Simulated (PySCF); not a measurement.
# CoF4−: ligand-field states, part 2 of 3

PySCF 2.14.0. Atoms count from 0.

## 5. Ligand-field states: state-averaged CASSCF (angle to the S4 axis at 60°) in water

The job: settings as JSON, then the geometry in Å.

```
{"job": {"kind": "lf", "basis": {"metal": "x2c-TZVPall", "ligand": "x2c-SVPall"}, "nevpt": true, "solvent": "water", "reuse": true}, "charge": -1, "metal": "Co", "open_shell": "d6"}
Co     0.000000     0.000000     0.000000
F      1.096147     1.096147     0.895000
F     -1.096147    -1.096147     0.895000
F     -1.096147     1.096147    -0.895000
F      1.096147    -1.096147    -0.895000
```

With the program's defaults for keys left out, this is: state-averaged CASSCF of the metal d shell, SC-NEVPT2 on the averaged canonical orbitals, state-interaction spin-orbit coupling.

The program printed:

```text
basis functions 104, electrons 64, active (6e, 5o)
start from the orbitals of the previous structure
stage 1: DIIS on the effective Fock matrix, level shift 0.30
cycle   1  E = -1788.3232098147  dE = -1.788e+03  max|g| = 1.554e+00
cycle   2  E = -1789.6018425201  dE = -1.279e+00  max|g| = 3.707e-01
cycle   3  E = -1789.6768861884  dE = -7.504e-02  max|g| = 1.373e-01
cycle   4  E = -1789.7318772792  dE = -5.499e-02  max|g| = 1.277e-01
cycle   5  E = -1789.6302279600  dE =  1.016e-01  max|g| = 2.367e-01
cycle   6  E = -1789.5842797536  dE =  4.595e-02  max|g| = 2.879e-01
cycle   7  E = -1789.5457881095  dE =  3.849e-02  max|g| = 2.976e-01
cycle   8  E = -1789.4951890809  dE =  5.060e-02  max|g| = 3.403e-01
cycle   9  E = -1789.4078846894  dE =  8.730e-02  max|g| = 3.934e-01
cycle  10  E = -1789.2052026772  dE =  2.027e-01  max|g| = 4.926e-01
cycle  11  E = -1788.4487069170  dE =  7.565e-01  max|g| = 1.053e+00
cycle  12  E = -1787.3067874924  dE =  1.142e+00  max|g| = 1.699e+00
cycle  13  E = -1784.9932524252  dE =  2.314e+00  max|g| = 2.454e+00
cycle  14  E = -1784.4888289124  dE =  5.044e-01  max|g| = 2.560e+00
cycle  15  E = -1784.6447842600  dE = -1.560e-01  max|g| = 2.605e+00
stage 2: quasi-Newton rotations from the point of smallest gradient
cycle  17  E = -1789.7444114732  dE = -1.253e-02  max|g| = 1.534e-01
cycle  18  E = -1789.7555300352  dE = -1.112e-02  max|g| = 8.449e-03
cycle  19  E = -1789.7557330381  dE = -2.030e-04  max|g| = 2.970e-03
cycle  20  E = -1789.7557491212  dE = -1.608e-05  max|g| = 8.253e-04
cycle  21  E = -1789.7557503355  dE = -1.214e-06  max|g| = 2.216e-04
cycle  22  E = -1789.7557504148  dE = -7.926e-08  max|g| = 8.971e-05
cycle  23  E = -1789.7557504230  dE = -8.218e-09  max|g| = 1.517e-05
cycle  24  E = -1789.7557504234  dE = -3.970e-10  max|g| = 4.204e-06
converged average energy = -1789.7557504234

 mult deg   label        CASSCF/cm-1   NEVPT2/cm-1
   5   1   5A1                 0.0           0.0
   5   1   5B1              1800.6        2104.5
   5   2   5E               5137.7        7195.3
   5   1   5B2              9284.2       12446.0
   3   1   3A2             17967.7       13127.2
   3   2   3E              21120.6       18244.8
   3   2   3E              22740.1       19323.9
   3   1   3A1             23943.1       22764.6
   3   1   3B1             24374.6       23552.3
   3   1   3A2             25678.1       23655.3
   3   1   3B2             25599.4       23846.8
   1   1   1B2             29871.5       25038.2
   3   1   3B1             27730.8       25131.2
   1   1   1B1             30325.7       25863.2
   3   2   3E              27643.4       26662.6
   3   1   3A1             29745.5       27233.4
   1   2   1E              32829.3       29072.0
   3   2   3E              29299.2       29331.3
   1   1   1A1             32746.4       29331.9
   3   1   3B1             31297.2       29768.3
   3   2   3E              30659.5       30090.1
   3   1   3A1             32854.9       31208.9
   1   2   1E              33876.1       31261.4
   3   2   3E              32585.5       31435.5
   3   1   3A2             32220.8       33370.3
   1   1   1B2             35572.1       33547.8
   1   1   1A1             36033.4       33614.0
   3   1   3A2             34502.2       34363.3
   1   1   1B1             35979.1       34576.8
   3   1   3B2             33638.0       34807.9
   3   1   3B1             39123.4       35680.9
   1   1   1A2             37966.6       36571.4
   3   2   3E              36756.2       36972.3
   3   1   3A2             36558.3       37127.0
   3   1   3B2             37009.6       37218.4
   1   2   1E              39278.9       38253.8
   1   1   1A1             40151.4       38277.6
   3   2   3E              37569.8       38649.8
   1   1   1B1             42758.8       39257.2
   3   1   3A1             41962.2       40352.9
   3   2   3E              42576.7       40441.6
   1   2   1E              40259.6       40652.9
   1   1   1B1             44162.7       41354.8
   3   1   3B2             43577.9       41810.4
   1   1   1A1             45118.8       42735.1
   1   1   1A1             48058.1       44776.0
   1   1   1B2             43721.6       45140.2
   1   1   1A2             45532.3       46665.2
   1   2   1E              51478.0       46884.7
   1   2   1E              53876.7       48800.0
   1   2   1E              47731.1       49108.3
   1   1   1B2             53369.7       49827.1
   1   1   1B2             56791.3       52131.2
   1   1   1B1             57423.6       53058.3
   1   1   1A2             58291.8       54016.3
   1   1   1A1             53248.0       54467.3
   1   2   1E              58909.1       54862.4
   3   1   3A2             64372.8       57036.1
   3   2   3E              63846.4       57070.0
   3   1   3B2             66642.6       60636.6

spin-orbit levels / cm-1
      0.00  x1  5A1 0.99
     13.23  x2  5A1 0.99
     52.47  x1  5A1 1.00
     52.71  x1  5A1 1.00
   2117.62  x1  5B1 0.99
   2117.69  x1  5B1 0.99
   2141.26  x2  5B1 0.99
   2149.41  x1  5B1 0.99
   6997.63  x2  5E 0.99
   7109.18  x1  5E 0.99
   7152.34  x1  5E 0.99
   7263.01  x2  5E 0.99
   7381.14  x1  5E 1.00
   7404.42  x1  5E 0.99
   7523.14  x2  5E 1.00
  12517.93  x1  5B2 0.99
  12518.88  x2  5B2 0.99
  12521.59  x1  5B2 0.99
  12521.84  x1  5B2 0.99
  13152.96  x1  3A2 0.99
  13168.08  x2  3A2 0.99
  18181.80  x1  3E 0.98
  18288.83  x1  3E 0.99
  18291.32  x2  3E 0.99
  18325.25  x1  3E 0.99
  18334.53  x1  3E 1.00
  19053.39  x1  3E 0.99
  19054.09  x1  3E 0.99
  19416.42  x2  3E 0.98
  19643.17  x1  3E 0.96
```

Run time: 4.5 s. Hardware: 1 thread of Arm Neoverse V2, shared host; peak memory 0.26 GiB.

In short:

| quantity | value |
| --- | --- |
| spin-orbit constant ζ | 538 cm⁻¹ |

Powder susceptibility:

| T (K) | χT (cm³ K/mol) | μ(eff) |
| --- | --- | --- |
| 2 | 0.696 | 2.36 |
| 20 | 2.928 | 4.84 |
| 100 | 3.221 | 5.08 |
| 300 | 3.251 | 5.10 |

## 6. Ligand-field states: state-averaged CASSCF (angle to the S4 axis at 65°) in water

The job: settings as JSON, then the geometry in Å.

```
{"job": {"kind": "lf", "basis": {"metal": "x2c-TZVPall", "ligand": "x2c-SVPall"}, "nevpt": true, "solvent": "water", "reuse": true}, "charge": -1, "metal": "Co", "open_shell": "d6"}
Co     0.000000     0.000000     0.000000
F      1.147133     1.147133     0.756487
F     -1.147133    -1.147133     0.756487
F     -1.147133     1.147133    -0.756487
F      1.147133    -1.147133    -0.756487
```

With the program's defaults for keys left out, this is: state-averaged CASSCF of the metal d shell, SC-NEVPT2 on the averaged canonical orbitals, state-interaction spin-orbit coupling.

The program printed:

```text
basis functions 104, electrons 64, active (6e, 5o)
start from the orbitals of the previous structure
stage 1: DIIS on the effective Fock matrix, level shift 0.30
cycle   1  E = -1789.3414056238  dE = -1.789e+03  max|g| = 7.342e-01
cycle   2  E = -1789.7073845858  dE = -3.660e-01  max|g| = 1.854e-01
cycle   3  E = -1789.6926703169  dE =  1.471e-02  max|g| = 1.566e-01
cycle   4  E = -1789.7152771025  dE = -2.261e-02  max|g| = 8.835e-02
cycle   5  E = -1789.7404036226  dE = -2.513e-02  max|g| = 5.653e-02
cycle   6  E = -1789.7218215087  dE =  1.858e-02  max|g| = 8.666e-02
cycle   7  E = -1789.6985601123  dE =  2.326e-02  max|g| = 1.087e-01
cycle   8  E = -1789.6398638134  dE =  5.870e-02  max|g| = 2.015e-01
cycle   9  E = -1789.5674512255  dE =  7.241e-02  max|g| = 2.906e-01
cycle  10  E = -1789.3158501357  dE =  2.516e-01  max|g| = 5.177e-01
cycle  11  E = -1788.7460709181  dE =  5.698e-01  max|g| = 8.078e-01
cycle  12  E = -1787.9520218214  dE =  7.940e-01  max|g| = 1.146e+00
cycle  13  E = -1787.2677789014  dE =  6.842e-01  max|g| = 1.490e+00
cycle  14  E = -1786.8469914347  dE =  4.208e-01  max|g| = 1.710e+00
cycle  15  E = -1786.3733388196  dE =  4.737e-01  max|g| = 2.026e+00
stage 2: quasi-Newton rotations from the point of smallest gradient
cycle  17  E = -1789.7484541285  dE = -8.051e-03  max|g| = 1.763e-02
cycle  18  E = -1789.7487273328  dE = -2.732e-04  max|g| = 1.743e-02
cycle  19  E = -1789.7488839571  dE = -1.566e-04  max|g| = 1.256e-03
cycle  20  E = -1789.7488876992  dE = -3.742e-06  max|g| = 4.187e-04
cycle  21  E = -1789.7488879540  dE = -2.547e-07  max|g| = 1.077e-04
cycle  22  E = -1789.7488879726  dE = -1.864e-08  max|g| = 2.116e-05
cycle  23  E = -1789.7488879733  dE = -6.528e-10  max|g| = 9.357e-06
converged average energy = -1789.7488879733

 mult deg   label        CASSCF/cm-1   NEVPT2/cm-1
   5   1   5A1                 0.0           0.0
   5   1   5B1              3377.9        4004.7
   5   2   5E               4488.3        6398.5
   3   1   3A2             16288.5       10592.7
   3   2   3E              19790.3       16119.7
   5   1   5B2             12778.0       16867.7
   3   2   3E              23007.3       20021.8
   3   1   3B1             23884.7       22430.8
   3   1   3A1             24166.6       22900.2
   1   1   1B2             28469.2       22916.0
   1   1   1B1             29193.5       23793.6
   3   1   3B2             26153.9       24427.4
   3   1   3B1             27293.6       24923.2
   3   1   3A2             26827.5       25311.8
   3   2   3E              28047.6       26563.2
   1   2   1E              31589.4       27827.1
   3   1   3A1             30290.7       27852.9
   1   1   1A1             32237.7       28396.1
   3   2   3E              29201.7       29656.9
   3   2   3E              31589.9       30022.8
   3   1   3B1             31785.9       30140.9
   1   2   1E              33967.3       30678.2
   3   2   3E              32374.5       31407.2
   3   1   3A1             34333.0       32679.8
   1   1   1A1             35677.6       33170.2
   1   1   1B2             35926.3       33969.0
   3   1   3A2             33278.1       34289.6
   1   1   1B1             36422.0       35039.5
   3   1   3B2             34672.7       35513.9
   1   1   1B1             42062.7       35685.5
   3   1   3B1             39467.8       36002.7
   3   2   3E              36777.2       36468.8
   1   1   1A1             39505.5       36623.4
   3   1   3A2             36083.7       37260.1
   1   1   1A2             38988.6       38039.8
   3   1   3A2             38168.8       38596.7
   3   1   3B2             38327.9       39341.6
   1   2   1E              39732.9       40000.8
   3   2   3E              38814.5       40190.7
   1   2   1E              42121.6       41546.7
   3   2   3E              44050.2       43034.7
   3   1   3A1             44900.0       44589.9
   1   1   1A2             44687.8       45436.1
   1   1   1B1             45304.2       45439.6
   1   1   1A1             47201.6       45518.9
   3   1   3B2             46307.5       45677.5
   1   2   1E              48609.7       47209.8
   1   2   1E              52785.0       48373.9
   1   1   1B2             46516.6       48607.0
   1   2   1E              51303.4       48644.2
   1   1   1A1             50653.5       49554.8
   1   1   1B2             54003.9       50649.0
   1   1   1B1             57505.5       52863.2
   1   1   1B2             58007.8       53943.4
   1   1   1A1             54791.9       55403.9
   1   1   1A2             60788.7       56846.3
   1   2   1E              60963.1       57361.9
   3   1   3A2             65372.4       58395.0
   3   2   3E              64226.8       58446.0
   3   1   3B2             67089.5       61136.7

spin-orbit levels / cm-1
      0.00  x1  5A1 0.99
     15.62  x2  5A1 0.99
     62.12  x1  5A1 1.00
     62.23  x1  5A1 1.00
   4026.62  x1  5B1 0.99
   4026.63  x1  5B1 0.99
   4032.10  x2  5B1 0.98
   4034.70  x1  5B1 0.98
   6223.49  x2  5E 0.99
   6330.17  x1  5E 0.99
   6390.85  x1  5E 0.97
   6492.58  x2  5E 0.98
   6603.46  x1  5E 0.99
   6633.53  x1  5E 0.98
   6745.13  x2  5E 1.00
  10629.74  x1  3A2 0.98
  10650.91  x2  3A2 0.99
  15921.39  x1  3E 0.98
  16040.16  x1  3E 0.99
  16249.02  x2  3E 0.98
  16382.10  x1  3E 0.98
  16399.61  x1  3E 0.97
  16935.24  x1  5B2 0.99
  16938.32  x2  5B2 0.99
  16946.49  x1  5B2 0.98
  16946.89  x1  5B2 0.98
  19893.01  x1  3E 0.98
  19903.15  x1  3E 0.99
  20075.33  x2  3E 0.99
  20197.15  x1  3E 0.98
```

Wall time 4.5 s (1 thread of Arm Neoverse V2, shared host); peak memory 0.26 GiB.

In short:

| quantity | value |
| --- | --- |
| spin-orbit constant ζ | 539 cm⁻¹ |

Powder susceptibility:

| T (K) | χT (cm³ K/mol) | μ(eff) |
| --- | --- | --- |
| 2 | 0.596 | 2.18 |
| 20 | 2.879 | 4.80 |
| 100 | 3.244 | 5.09 |
| 300 | 3.281 | 5.12 |

## 7. Ligand-field states: state-averaged CASSCF (angle to the S4 axis at 72°) in water

The job: settings as JSON, then the geometry in Å.

```
{"job": {"kind": "lf", "basis": {"metal": "x2c-TZVPall", "ligand": "x2c-SVPall"}, "nevpt": true, "solvent": "water", "reuse": true}, "charge": -1, "metal": "Co", "open_shell": "d6"}
Co     0.000000     0.000000     0.000000
F      1.203772     1.203772     0.553140
F     -1.203772    -1.203772     0.553140
F     -1.203772     1.203772    -0.553140
F      1.203772    -1.203772    -0.553140
```

Level: state-averaged CASSCF of the metal d shell, SC-NEVPT2 on the averaged canonical orbitals, state-interaction spin-orbit coupling.

The program printed:

```text
basis functions 104, electrons 64, active (6e, 5o)
start from the orbitals of the previous structure
stage 1: DIIS on the effective Fock matrix, level shift 0.30
cycle   1  E = -1788.9417467388  dE = -1.789e+03  max|g| = 1.181e+00
cycle   2  E = -1789.6452375634  dE = -7.035e-01  max|g| = 2.746e-01
cycle   3  E = -1789.6337161127  dE =  1.152e-02  max|g| = 2.306e-01
cycle   4  E = -1789.6849739169  dE = -5.126e-02  max|g| = 1.187e-01
cycle   5  E = -1789.7259559244  dE = -4.098e-02  max|g| = 5.730e-02
cycle   6  E = -1789.7229754256  dE =  2.980e-03  max|g| = 7.308e-02
cycle   7  E = -1789.7106842883  dE =  1.229e-02  max|g| = 8.139e-02
cycle   8  E = -1789.6514077346  dE =  5.928e-02  max|g| = 1.936e-01
cycle   9  E = -1789.2688630661  dE =  3.825e-01  max|g| = 5.345e-01
cycle  10  E = -1788.4078894267  dE =  8.610e-01  max|g| = 9.422e-01
cycle  11  E = -1787.6258424577  dE =  7.820e-01  max|g| = 1.395e+00
cycle  12  E = -1786.9752418547  dE =  6.506e-01  max|g| = 1.705e+00
cycle  13  E = -1786.2960313708  dE =  6.792e-01  max|g| = 1.970e+00
cycle  14  E = -1785.7386188515  dE =  5.574e-01  max|g| = 2.219e+00
cycle  15  E = -1785.4392625353  dE =  2.994e-01  max|g| = 2.399e+00
stage 2: quasi-Newton rotations from the point of smallest gradient
cycle  17  E = -1789.7329903998  dE = -7.034e-03  max|g| = 6.847e-02
cycle  18  E = -1789.7349987922  dE = -2.008e-03  max|g| = 1.308e-02
cycle  19  E = -1789.7352169031  dE = -2.181e-04  max|g| = 1.407e-03
cycle  20  E = -1789.7352226221  dE = -5.719e-06  max|g| = 6.234e-04
cycle  21  E = -1789.7352232449  dE = -6.227e-07  max|g| = 1.106e-04
cycle  22  E = -1789.7352232692  dE = -2.434e-08  max|g| = 2.502e-05
cycle  23  E = -1789.7352232704  dE = -1.256e-09  max|g| = 6.952e-06
converged average energy = -1789.7352232704

 mult deg   label        CASSCF/cm-1   NEVPT2/cm-1
   5   1   5A1                 0.0           0.0
   5   2   5E               3463.5        5194.0
   5   1   5B1              5287.5        6378.0
   3   1   3A2             13795.0        7009.3
   3   2   3E              16083.4       10895.6
   3   1   3B1             19996.6       16116.4
   3   2   3E              22784.2       19481.3
   1   1   1B2             26360.7       19820.1
   1   1   1B1             27390.0       20620.5
   5   1   5B2             17424.5       22810.0
   3   1   3A1             24289.2       22927.3
   1   2   1E              28193.1       23244.1
   1   1   1A1             29188.2       25091.5
   3   1   3B2             26745.2       25191.0
   3   1   3B1             27652.2       26080.1
   3   2   3E              28210.1       26363.2
   3   1   3A2             28028.0       27422.6
   3   2   3E              30152.9       28296.4
   3   1   3A1             30726.8       28326.0
   1   1   1A1             33854.0       28786.1
   3   2   3E              28626.6       28816.5
   1   2   1E              34023.8       29816.5
   3   1   3B1             33001.7       31584.9
   3   2   3E              33978.7       32585.9
   3   1   3B2             32960.5       32620.3
   3   1   3A2             32438.9       32625.4
   1   1   1B1             35731.9       32808.9
   1   1   1B1             39882.6       34216.9
   1   1   1B2             36377.4       34517.6
   3   1   3A1             36195.2       34753.7
   3   2   3E              36656.9       35547.8
   1   1   1A1             39477.0       36358.9
   3   1   3B1             40401.1       37356.6
   1   2   1E              38828.6       38926.0
   1   1   1A2             39391.6       39423.9
   3   1   3A2             39226.3       41454.6
   1   2   1E              47805.0       41639.8
   3   1   3A2             41248.8       42364.5
   1   1   1A2             43928.1       43703.5
   1   2   1E              44764.8       44088.0
   3   2   3E              41618.7       44275.2
   3   1   3B2             42344.3       44931.8
   3   2   3E              46349.7       46771.5
   1   1   1B1             47645.4       47414.9
   1   1   1A1             50091.7       47849.1
   1   1   1B2             48919.3       49708.8
   1   2   1E              51936.5       49789.4
   3   1   3A1             49249.0       50659.3
   3   1   3B2             50262.5       50922.2
   1   1   1B2             54121.0       52308.7
   1   1   1B1             57941.9       54039.8
   1   2   1E              53392.0       54075.7
   1   1   1A1             52707.9       55767.6
   1   1   1A1             58346.5       58083.3
   1   1   1B2             60981.5       58243.2
   3   2   3E              64689.3       59220.5
   1   1   1A2             63697.9       59841.3
   1   2   1E              63202.6       60287.8
   3   1   3A2             66982.8       60780.9
   3   1   3B2             68210.6       62851.3

spin-orbit levels / cm-1
      0.00  x1  5A1 0.98
     21.56  x2  5A1 0.98
     85.79  x2  5A1 0.99
   4994.18  x2  5E 0.97
   5079.72  x1  5E 0.94 5B1 0.05
   5140.21  x1  5E 0.99
   5249.92  x2  5E 0.96
   5383.59  x1  5E 0.97
   5424.96  x1  5E 0.96
   5580.29  x2  5E 0.99
   6450.72  x1  5B1 0.96
   6454.73  x1  5B1 0.97
   6528.69  x2  5B1 0.95 5E 0.04
   6553.53  x1  5B1 0.95 5E 0.05
   7063.25  x1  3A2 0.96
   7096.33  x2  3A2 0.97
  10751.45  x1  3E 0.97
  10869.54  x1  3E 0.99
  11106.99  x2  3E 0.97
  11242.85  x1  3E 0.99
  11297.52  x1  3E 0.96
  16220.31  x2  3B1 0.98
  16250.92  x1  3B1 0.97
  19214.96  x1  3E 0.86 1B1 0.13
  19425.63  x1  3E 0.87 1B2 0.12
  19592.17  x2  3E 0.98
  19700.50  x1  3E 0.99
  19743.18  x1  3E 0.99
  20019.91  x1  1B2 0.87 3E 0.11
  20935.67  x1  1B1 0.85 3E 0.14
```

Run time: 4.5 s. Hardware: 1 thread of Arm Neoverse V2, shared host; peak memory 0.26 GiB.

In short:

| quantity | value |
| --- | --- |
| spin-orbit constant ζ | 541 cm⁻¹ |

Powder susceptibility:

| T (K) | χT (cm³ K/mol) | μ(eff) |
| --- | --- | --- |
| 2 | 0.442 | 1.88 |
| 20 | 2.738 | 4.68 |
| 100 | 3.286 | 5.13 |
| 300 | 3.344 | 5.17 |

(Continued in part 3 of 3.)
